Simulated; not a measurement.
**NaCuPO (element-swapped structure): how the settings move a single-point run**

Aim: see which settings change the result for NaCuPO (element-swapped structure), by how much, and at what cost.

Program: an electronic-structure code. Level of theory: reference: DFT PBE, plane waves, PAW, scalar-relativistic, no spin polarisation. These are calculated values, not measurements.

### Step 1. The starting structure

The structure is tetragonal, space group P4/nmm (No. 129). Conventional cell: a = 3.723 Å, b = 3.723 Å, c = 8.097 Å, α = 90.00°, β = 90.00°, γ = 90.00°. Na (site symmetry 4mm) has 4 O at 2.29 Å as nearest neighbours. Cu (site symmetry -4m2) has 4 P at 2.36 Å and 4 Cu at 2.63 Å as nearest neighbours. P (site symmetry 4mm) has 4 Cu at 2.36 Å as nearest neighbours. O (site symmetry -4m2) is surrounded by 4 Na at 2.29 Å.

As a file:

```cif
data_structure
_symmetry_space_group_name_H-M 'P 1'
_symmetry_Int_Tables_number 1
_cell_length_a 3.7227
_cell_length_b 3.7227
_cell_length_c 8.0970
_cell_angle_alpha 90.000
_cell_angle_beta 90.000
_cell_angle_gamma 90.000
_cell_volume 112.21
loop_
_atom_site_label
_atom_site_type_symbol
_atom_site_fract_x
_atom_site_fract_y
_atom_site_fract_z
_atom_site_occupancy
Na1 Na 0.25000 0.25000 0.66522 1
Na2 Na 0.75000 0.75000 0.33478 1
Cu1 Cu 0.75000 0.25000 0.00000 1
Cu2 Cu 0.25000 0.75000 0.00000 1
P1 P 0.25000 0.25000 0.17820 1
P2 P 0.75000 0.75000 0.82180 1
O1 O 0.75000 0.25000 0.50000 1
O2 O 0.25000 0.75000 0.50000 1
```

### Step 2. Baseline

input.yaml

```yaml
crystal:
  lattice:
    - [3.722741, 0.0, 0.0]
    - [0.0, 3.722741, 0.0]
    - [0.0, 0.0, 8.096963]
  atoms:
    - { symbol: Na, position: [0.25, 0.25, 0.66522] }
    - { symbol: Na, position: [0.75, 0.75, 0.33478] }
    - { symbol: Cu, position: [0.75, 0.25, 0.0] }
    - { symbol: Cu, position: [0.25, 0.75, 0.0] }
    - { symbol: P, position: [0.25, 0.25, 0.1782] }
    - { symbol: P, position: [0.75, 0.75, 0.8218] }
    - { symbol: O, position: [0.75, 0.25, 0.5] }
    - { symbol: O, position: [0.25, 0.75, 0.5] }
  symmetry: { tolerance: 0.0003 }
kpoints:
  mp_grid: { grid: [5, 5, 3], shift: [0, 0, 0] }
magnetization:
  spin_polarized: false
scf:
  occupations: { method: fermi_dirac, width: 0.0656 }
hamiltonian:
  pseudopotentials: { kind: paw }
  xc: pbe
basis:
  ecutwfc: 420
output:
  forces: true
  stress: true
  eigenvalues: true
```

The run is started by

```
dft run input.yaml --threads 1 --pin off --max-ram 2560MiB --backend cpu --events-out ev --progress --plain --runs-dir out
```

What it wrote, shortened:

```text
Warning: RAYON_NUM_THREADS=1 ignored (pool sized by the plan → 1); use --threads N
[...]
Pseudopotentials: kind: paw
Pseudopotential: Na, paw, valence charge 9, recommended cutoff 420 eV (normal), Na.paw
Pseudopotential: Cu, paw, valence charge 19, recommended cutoff 420 eV (normal), Cu.paw
Pseudopotential: P, paw, valence charge 5, recommended cutoff 420 eV (normal), P.paw
Pseudopotential: O, paw, valence charge 6, recommended cutoff 420 eV (normal), O.paw
Functional definition: PBE
[...]
Crystal: 8 atoms, lattice volume = 112.214 Å³
Basis set: ecut = 420 eV, 2195 PW (Γ), exchange–correlation on 50×50×120 points (8 copies of the dense FFT grid, shifted against one another)
Bands: 47, of which v1, the nominal top of the filled ones, is band 39 counted from 1 (38 counted from 0)
Symmetry: 16 space group operations
Space group: P4/nmm (ITA 129), of the structure as read, at distance tolerance 1.4e-3 Å
k-points: 12 of 75
[...]
SCF iter   1: F=—  HF=-18864.494857 eV  |F-HF|=—  |Δ(HF+E_count)|=         —  Δρ=1.80e-2  dr2=1.09e0  ethr=1.77e-3  ⟨swp⟩=7.7  Hψ=2281  notcnv=0  defer=7
[...]
SCF iter   9: F=-18864.446308 eV  HF=-18864.446308 eV  |F-HF|=2.72e-9  |Δ(HF+E_count)|=   2.98e-8  Δρ=4.30e-6  dr2=2.57e-8  ethr=1.28e-10  ⟨swp⟩=11.3  Hψ=2635  notcnv=0
[...]
SCF converged after 9 iterations
Free energy (F): -18864.446308 eV
[...]
E sigma→0 (E₀):  -18864.403849 eV
Entropy (-TS):   -0.084918 eV (-10.615 meV/atom)
Fermi energy:    7.394848 eV
[...]
--- Forces (eV/Å), atoms counted from 1 ---
  atom   1  Na     0.00000000     0.00000000    -0.60235970
  atom   2  Na     0.00000000     0.00000000     0.60235970
  atom   3  Cu     0.00000000     0.00000000    -0.00000000
  atom   4  Cu     0.00000000     0.00000000     0.00000000
  atom   5  P      0.00000000     0.00000000    -0.69382136
  atom   6  P     -0.00000000     0.00000000     0.69382136
  atom   7  O      0.00000000     0.00000000    -0.00000000
  atom   8  O      0.00000000     0.00000000     0.00000000
[...]
--- Stress (GPa, compression-positive) ---
        3.079463       0.000000       0.000000
        0.000000       3.079463       0.000000
        0.000000       0.000000      -2.761252
  P = ⅓ Tr σ = 1.1326 GPa (11.326 kbar)
--- Band table (eV; the first three rows and the last of 12) ---
[...]
```

Run time: 1.9 s. Hardware: 1 thread of AMD EPYC 9R45 (Zen 5), shared host; peak memory 0.42 GiB.

### Step 3. Changing settings: ecutrho_ratio 6

Edit input.yaml of step 2 so:

```diff
@@ -26,2 +26,3 @@
   ecutwfc: 420
+  ecutrho_ratio: 6
 output:
```

The run is started by

```
dft run input.yaml --threads 1 --pin off --max-ram 2560MiB --backend cpu --events-out ev --progress --plain --runs-dir out
```

What it wrote, shortened:

```text
Warning: RAYON_NUM_THREADS=1 ignored (pool sized by the plan → 1); use --threads N
[...]
[... 6 set-up lines as earlier in the session ...]
[...]
Crystal: 8 atoms, lattice volume = 112.214 Å³
Basis set: ecut = 420 eV, 2195 PW (Γ), exchange–correlation on 64×64×144 points (8 copies of the dense FFT grid, shifted against one another)
Bands: 47, of which v1, the nominal top of the filled ones, is band 39 counted from 1 (38 counted from 0)
[... 2 set-up lines as earlier in the session ...]
[...]
SCF converged after 9 iterations
Free energy (F): -18864.446297 eV
[...]
E sigma→0 (E₀):  -18864.403838 eV
Entropy (-TS):   -0.084918 eV (-10.615 meV/atom)
Fermi energy:    7.394851 eV
[...]
--- Forces (eV/Å), atoms counted from 1 ---
  atom   1  Na     0.00000000     0.00000000    -0.60234475
  atom   2  Na     0.00000000     0.00000000     0.60234475
  atom   3  Cu     0.00000000     0.00000000     0.00000000
  atom   4  Cu     0.00000000     0.00000000    -0.00000000
  atom   5  P      0.00000000     0.00000000    -0.69382310
  atom   6  P      0.00000000     0.00000000     0.69382310
  atom   7  O      0.00000000     0.00000000    -0.00000000
  atom   8  O      0.00000000     0.00000000     0.00000000
[...]
--- Stress (GPa, compression-positive) ---
        3.079583       0.000000       0.000000
        0.000000       3.079583       0.000000
        0.000000       0.000000      -2.761122
  P = ⅓ Tr σ = 1.1327 GPa (11.327 kbar)
--- Band table (eV; the first three rows and the last of 12) ---
[...]
```

It took 2.1 s on 1 thread of AMD EPYC 9R45 (Zen 5), shared host; peak memory 0.45 GiB.

Changing the numerical grids hardly moves the energy: 0.0 meV/atom.

### Step 4. Again, with xc r2scan, dispersion d3bj

Edit input.yaml of step 2 so:

```diff
@@ -23,3 +23,4 @@
   pseudopotentials: { kind: paw }
-  xc: pbe
+  xc: r2scan
+  dispersion: d3bj
 basis:
```

The run is started by

```
dft run input.yaml --threads 1 --pin off --max-ram 2560MiB --backend cpu --events-out ev --progress --plain --runs-dir out
```

What it wrote, shortened:

```text
Warning: basis.ecutwfc = 420 eV is below the records' recommended 500 eV, and the density's cutoff is lower with it unless basis.ecutrho_ratio is high enough to keep the records' density cutoff: compare with a run at a higher cutoff
Warning: the engine holds no damping parameters fitted to this dispersion correction and functional, so the run takes those fitted to r2scan beside the three-body term, which d3bj leaves out (hamiltonian.dispersion, under Limitations)
Warning: RAYON_NUM_THREADS=1 ignored (pool sized by the plan → 1); use --threads N
[...]
[... 1 set-up line as earlier in the session ...]
Pseudopotential: Na, paw, valence charge 9, recommended cutoff 500 eV (meta_gga), Na.paw
Pseudopotential: Cu, paw, valence charge 19, recommended cutoff 500 eV (meta_gga), Cu.paw
Pseudopotential: P, paw, valence charge 5, recommended cutoff 500 eV (meta_gga), P.paw
Pseudopotential: O, paw, valence charge 6, recommended cutoff 500 eV (meta_gga), O.paw
Functional definition: r2SCAN
[...]
Crystal: 8 atoms, lattice volume = 112.214 Å³
[...]
SCF iter   1: F=—  HF=-18891.168772 eV  |F-HF|=—  |Δ(HF+E_count)|=         —  Δρ=2.43e-2  dr2=5.11e-1  dr2_τ=2.24e-2  ethr=1.77e-3  ⟨swp⟩=7.3  Hψ=2259  notcnv=0  defer=5
[...]
SCF iter  11: F=-18891.157502 eV  HF=-18891.157502 eV  |F-HF|=4.10e-8  |Δ(HF+E_count)|=  3.75e-10  Δρ=6.78e-6  dr2=3.89e-8  dr2_τ=3.12e-10  ethr=1.28e-10  ⟨swp⟩=10.0  Hψ=2318  notcnv=0
[...]
SCF converged after 11 iterations
Free energy (F): -18891.157502 eV
[...]
E sigma→0 (E₀):  -18891.115514 eV
Entropy (-TS):   -0.083975 eV (-10.497 meV/atom)
Fermi energy:    7.170196 eV
[...]
--- Forces (eV/Å), atoms counted from 1 ---
  atom   1  Na     0.00000000     0.00000000    -0.77447827
  atom   2  Na     0.00000000     0.00000000     0.77447827
  atom   3  Cu     0.00000000     0.00000000     0.00000000
  atom   4  Cu     0.00000000     0.00000000     0.00000000
  atom   5  P      0.00000000     0.00000000    -1.00673945
  atom   6  P      0.00000000     0.00000000     1.00673945
  atom   7  O      0.00000000     0.00000000    -0.00000000
  atom   8  O      0.00000000     0.00000000    -0.00000000
[...]
--- Stress (GPa, compression-positive) ---
       -1.674493       0.000000       0.000000
        0.000000      -1.674493       0.000000
        0.000000       0.000000      -7.207190
  P = ⅓ Tr σ = -3.5187 GPa (-35.187 kbar)
--- Band table (eV; the first three rows and the last of 12) ---
[...]
```

Run time: 4.5 s. Hardware: 1 thread of AMD EPYC 9R45 (Zen 5), shared host; peak memory 0.57 GiB.

Total energies don't compare across a change of functional; the pressure goes from 1.1 to -3.5 GPa and the largest force goes from 0.69 to 1.01 eV/Å. The dispersion term changed too. The cutoff is under what these potentials recommend, as the log warns, so basis error is mixed in. Cost: 11 SCF cycles against 9, 4.5 s against 1.9 s.

### Step 5. Changing settings: occupations.width 0.3, spin_polarized left out

Edit input.yaml of step 2 so:

```diff
@@ -17,6 +17,4 @@
   mp_grid: { grid: [5, 5, 3], shift: [0, 0, 0] }
-magnetization:
-  spin_polarized: false
 scf:
-  occupations: { method: fermi_dirac, width: 0.0656 }
+  occupations: { method: fermi_dirac, width: 0.3 }
 hamiltonian:
```

The run is started by

```
dft run input.yaml --threads 1 --pin off --max-ram 2560MiB --backend cpu --events-out ev --progress --plain --runs-dir out
```

What it wrote, shortened:

```text
Warning: RAYON_NUM_THREADS=1 ignored (pool sized by the plan → 1); use --threads N
band count auto-derived: 51 (N_el = 78.0; filled up to band 39; 47 by the electrons, moments and atoms)
[...]
[... 6 set-up lines as earlier in the session ...]
[...]
Crystal: 8 atoms, lattice volume = 112.214 Å³
Basis set: ecut = 420 eV, 2195 PW (Γ), exchange–correlation on 50×50×120 points (8 copies of the dense FFT grid, shifted against one another)
Bands: 51, of which v1, the nominal top of the filled ones, is band 39 counted from 1 (38 counted from 0)
[...]
SCF converged after 9 iterations
Free energy (F): -18865.213094 eV
[...]
E sigma→0 (E₀):  -18864.430375 eV
Entropy (-TS):   -1.565439 eV (-195.680 meV/atom)
Fermi energy:    7.335210 eV
[...]
--- Forces (eV/Å), atoms counted from 1 ---
  atom   1  Na     0.00000000     0.00000000    -0.61168597
  atom   2  Na     0.00000000     0.00000000     0.61168597
  atom   3  Cu     0.00000000     0.00000000     0.00000000
  atom   4  Cu     0.00000000     0.00000000    -0.00000000
  atom   5  P     -0.00000000     0.00000000    -0.66992274
  atom   6  P      0.00000000     0.00000000     0.66992274
  atom   7  O      0.00000000     0.00000000     0.00000000
  atom   8  O      0.00000000     0.00000000     0.00000000
[...]
--- Stress (GPa, compression-positive) ---
        4.354021       0.000000       0.000000
        0.000000       4.354021       0.000000
        0.000000       0.000000      -1.451482
  P = ⅓ Tr σ = 2.4189 GPa (24.189 kbar)
--- Band table (eV; the first three rows and the last of 12) ---
[...]
```

It took 1.9 s on 1 thread of AMD EPYC 9R45 (Zen 5), shared host; peak memory 0.41 GiB.


### Step 6. Variant: occupations.method methfessel_paxton, occupations.width 0.3, dr2_threshold 1.0e-11, hubbard.sites [{species: Cu, l: d, u_eff: 4.0}], hubbard.double_counting amf

Edit input.yaml of step 2 so:

```diff
@@ -20,3 +20,4 @@
 scf:
-  occupations: { method: fermi_dirac, width: 0.0656 }
+  occupations: { method: methfessel_paxton, width: 0.3 }
+  convergence: { dr2_threshold: 1.0e-11 }
 hamiltonian:
@@ -24,2 +25,3 @@
   xc: pbe
+  hubbard: { sites: [{ species: Cu, l: d, u_eff: 4.0 }], double_counting: amf }
 basis:
```

The run is started by

```
dft run input.yaml --threads 1 --pin off --max-ram 2560MiB --backend cpu --events-out ev --progress --plain --runs-dir out
```

What it wrote, shortened:

```text
Warning: RAYON_NUM_THREADS=1 ignored (pool sized by the plan → 1); use --threads N
Na: projections on atomic orbitals take those of the free atom [He] 2s2 2p6 3s1, of charge +0.00 (hamiltonian.pseudopotentials.projection_atoms); the dataset's partial waves leave at most 1.8e-8 of an orbital's norm unspanned inside its sphere
Cu: projections on atomic orbitals take those of the free atom [Ne] 3s2 3p6 3d10 4s1, of charge +0.00 (hamiltonian.pseudopotentials.projection_atoms); the dataset's partial waves leave at most 2.0e-6 of an orbital's norm unspanned inside its sphere
P: projections on atomic orbitals take those of the free atom [Ne] 3s2 3p3, of charge +0.00 (hamiltonian.pseudopotentials.projection_atoms); the dataset's partial waves leave at most 1.0e-7 of an orbital's norm unspanned inside its sphere
[...]
Free energy (F): -18864.411597 eV
[...]
E sigma→0 (E₀):  -18864.410809 eV
Entropy (-TS):   -0.003152 eV (-0.394 meV/atom)
Fermi energy:    7.405652 eV
[...]
DFT+U double counting: amf (around mean field; hamiltonian.hubbard.double_counting)
--- Forces (eV/Å), atoms counted from 1 ---
  atom   1  Na     0.00000000     0.00000000    -0.60523758
  atom   2  Na     0.00000000     0.00000000     0.60523758
  atom   3  Cu     0.00000000     0.00000000     0.00000000
  atom   4  Cu     0.00000000     0.00000000     0.00000000
  atom   5  P     -0.00000000     0.00000000    -0.68706576
  atom   6  P      0.00000000     0.00000000     0.68706576
  atom   7  O      0.00000000     0.00000000     0.00000000
  atom   8  O      0.00000000     0.00000000    -0.00000000
[...]
--- Stress (GPa, compression-positive) ---
        2.945428       0.000000       0.000000
        0.000000       2.945428       0.000000
        0.000000       0.000000      -2.713837
  P = ⅓ Tr σ = 1.0590 GPa (10.590 kbar)
--- Band table (eV; the first three rows and the last of 12) ---
[...]
Occupation matrices written to <dir>
```

Run time: 4.6 s. Hardware: 1 thread of AMD EPYC 9R45 (Zen 5), shared host; peak memory 0.45 GiB.

Changing the smearing, convergence setting and Hubbard U moves the energy by -0.9 meV/atom (σ→0 values). The U term adds an energy of its own, so the shift says nothing about which run is better. Cost: 20 SCF cycles against 9, 4.6 s against 1.9 s.

### Step 7. Comparison

| run | ending | energy change | pressure (GPa) | gap (eV) | force (eV/Å) | cycles | time |
| --- | --- | --- | --- | --- | --- | --- | --- |
| reference | converged | 0 | 1.1 | 0.00 | 0.69 | 9 | 1.9 s |
| 1: ecutrho_ratio 6 | converged | 0.0 meV/atom | 1.1 | 0.00 | 0.69 | 9 | 2.1 s |
| 2: xc r2scan, dispersion d3bj | converged | not comparable | -3.5 | 0.00 | 1.01 | 11 | 4.5 s |
| 3: occupations.width 0.3, spin_polarized left out | converged | -3.3 meV/atom (σ→0) | 2.4 | 0.00 | 0.67 | 9 | 1.9 s |
| 4: occupations.method methfessel_paxton, occupations.width 0.3, dr2_threshold 1.0e-11, hubbard.sites [{species: Cu, l: d, u_eff: 4.0}], hubbard.double_counting amf | converged | -0.9 meV/atom (σ→0) (U changed: no physical gain or loss) | 1.1 | 0.00 | 0.69 | 20 | 4.6 s |

Residual by cycle in the longest SCF loop of each run; runs are numbered as in the table. The quantity is the density residual dr2, in eV.

| cycle | reference | run 1 | run 2 | run 3 | run 4 |
| --- | --- | --- | --- | --- | --- |
| 1 | 1.09 | 1.09 | 0.511 | 1.32 | 137 |
| 3 | 0.0138 | 0.0138 | 0.13 | 0.0279 | 3.74 |
| 4 | 0.00176 | 0.00177 | 0.01 | 0.00231 | 1.19 |
| 6 | 1.9e-4 | 1.9e-4 | 0.00169 | 6.7e-5 | 0.111 |
| 8 | 4.6e-7 | 4.9e-7 | 2.2e-5 | 1.9e-7 | 0.039 |
| 10 | - | - | 1.7e-7 | - | 4.9e-4 |
| 11 | - | - | 3.9e-8 | - | 1.6e-4 |
| 13 | - | - | - | - | 1.1e-6 |
| 15 | - | - | - | - | 1.8e-8 |
| 17 | - | - | - | - | 8.4e-11 |
| 18 | - | - | - | - | 1.2e-10 |
| 20 | - | - | - | - | 4.8e-13 |

Run 2 ran under the cutoff that the potentials recommend, as the log warns, so basis error is mixed into its values. A changed U is a change of model: its shifts are not errors of convergence. Of the variants the dearest is «occupations.method methfessel_paxton, occupations.width 0.3, dr2_threshold 1.0e-11, hubbard.sites [{species: Cu, l: d, u_eff: 4.0}], hubbard.double_counting amf» (4.6 s), the cheapest «occupations.width 0.3, spin_polarized left out» (1.9 s), on a shared host.

The reference has limits of its own: its mesh is coarse for a cell with so small a gap or none; the structure is made up and not relaxed.
